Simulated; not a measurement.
# BaLu2NiO5: the cost of one run

Program: an electronic-structure code. Level of theory: DFT PBE+U (U_eff = 6.2 eV on Ni 3d), scalar-relativistic, plane waves, PAW. These are calculated values, not measurements.

### Step 1. The system as given

Symmetry: Immm, No. 71, orthorhombic system. The conventional cell has a = 3.792 Å, b = 5.804 Å, c = 11.488 Å, α = 90.00°, β = 90.00°, γ = 90.00°. Ba (site symmetry mmm) has 10 O at 2.90 to 2.96 Å in its first shell of neighbours. Lu (site symmetry mm2) is surrounded by 7 O at 2.27 to 2.44 Å. Ni (site symmetry mmm) is surrounded by 6 O at 1.90 to 2.20 Å. Around O (site symmetry m) lie 1 Ni at 2.20 Å and 3 Lu at 2.27 to 2.44 Å and 2 Ba at 2.96 Å. O (site symmetry mmm) is surrounded by 2 Ni at 1.90 Å and 2 Lu at 2.34 Å.

As a file:

```
CELL_PARAMETERS angstrom
-1.89598 2.90217 5.74421
1.89598 -2.90217 5.74421
1.89598 2.90217 -5.74421
ATOMIC_POSITIONS crystal
Ba 0.00000 0.00000 0.00000
Lu 0.70355 0.20355 0.50000
Lu 0.29645 0.79645 0.50000
Ni 0.50000 0.50000 0.00000
O 0.11029 0.35194 0.75835
O 0.59360 0.35194 0.24165
O 0.88971 0.64806 0.24165
O 0.40640 0.64806 0.75835
O 0.50000 0.00000 0.50000
```

The moments start at Ni 1.82 μB.

### Step 2. The first run (PBE+U, 6×6×6 mesh)

The input, input.yaml:

```yaml
crystal:
  lattice:
    - [-1.8959784238, 2.9021653543, 5.7442146406]
    - [1.8959784238, -2.9021653543, 5.7442146406]
    - [1.8959784238, 2.9021653543, -5.7442146406]
  atoms:
    - { symbol: Ba, position: [0.0, 0.0, 0.0] }
    - { symbol: Lu, position: [0.7035548697, 0.2035548697, 0.5] }
    - { symbol: Lu, position: [0.2964451303, 0.7964451303, 0.5] }
    - { symbol: Ni, position: [0.5, 0.5, 0.0], spin: 1.82 }
    - { symbol: O, position: [0.1102863145, 0.3519409433, 0.7583453712] }
    - { symbol: O, position: [0.5935955721, 0.3519409433, 0.2416546288] }
    - { symbol: O, position: [0.8897136855, 0.6480590567, 0.2416546288] }
    - { symbol: O, position: [0.4064044279, 0.6480590567, 0.7583453712] }
    - { symbol: O, position: [0.5, 0.0, 0.5] }
basis:
  ecutwfc: 420
kpoints:
  mp_grid: { grid: [6, 6, 6] }
hamiltonian:
  xc: pbe
  hubbard: { sites: [{ species: Ni, l: d, u_eff: 6.2 }] }
scf:
  occupations: { method: gaussian, width: 0.1 }
  lower_state_search: "off"
output:
  forces: true
  stress: true
  eigenvalues: true
  populations: true
magnetization:
  spin_polarized: true
```

Started as:

```bash
$ dft run input.yaml --threads 8 --pin off --max-ram 14336MiB --backend cpu --events-out ev --progress --plain --runs-dir out
```

**Question.** How long does this run take on 8 threads of Arm Neoverse V2, shared host, and how much memory does it need?

About 15 s, with a peak of 1.3 GiB.
